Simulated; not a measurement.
Here is a calculation.

The input input.yaml:

```yaml
crystal:
  lattice:
    - [0.0, 3.184, 3.184]
    - [3.184, 0.0, 3.184]
    - [3.184, 3.184, 0.0]
  atoms:
    - { symbol: Ra, position: [0.0, 0.0, 0.0] }
    - { symbol: F, position: [0.75, 0.75, 0.75] }
    - { symbol: F, position: [0.25, 0.25, 0.25] }
hamiltonian:
  xc: pbe
  pseudopotentials: { kind: paw }
kpoints:
  mp_grid: { grid: [7, 7, 7] }
scf:
  occupations: { method: fermi_dirac, width: 0.05 }
output:
  forces: true
  stress: true
  eigenvalues: true
  write_density: true
  write_potential: true
  elf: true
  volumetric_format: npy
relax:
  f_tol: 0.01
  max_steps: 40
  cell: { stress_tol: 0.05 }
```

Potentials or basis: built-in PAW earlier set.

Run with:

```bash
$ dft run input.yaml --threads 2 --pin off --max-ram 5632MiB --backend cpu --events-out ev --progress --plain --runs-dir out
```

Question: Predict the band gap on the k mesh.

Answer: 5.96 eV, indirect (least direct gap 6.08 eV).

Question: What does it give for the space group after relaxing (to 0.05 Å)?

Answer: Fm-3m (No. 225).

Question: What does it give for the relaxed cell?

Answer: a = 4.556 Å, b = 4.556 Å, c = 4.556 Å, α = 60.00°, β = 60.00°, γ = 60.00°.

Question: Estimate the relaxed volume.

Answer: 22.29 Å³/atom.

The path:
```tsv
step	energy change (eV)	largest force (eV/Å)	volume (Å³)
1	0.0000	0.0000	64.56
2	-0.0126	0.0000	67.06
3	-0.0128	0.0000	66.88
4	-0.0130	0.0000	66.88
```

Caveat: odd divisions of the mesh miss points on the zone boundary, where band edges often lie, so the gap on the mesh can be too wide; the plane-wave basis is chosen anew once the cell has moved, so the energies of steps on either side of that aren't comparable; spin-orbit coupling is left out, which moves the levels of the heavy elements. PBE gaps usually lie below the measured ones, often by a third to a half.

Run time: the PBE cell relaxation behind this (3 atoms in its input) took 11 s (wall time) on 2 threads of Arm Neoverse V1, with a peak memory of 0.46 GiB. The host was shared, and the program was a development build.
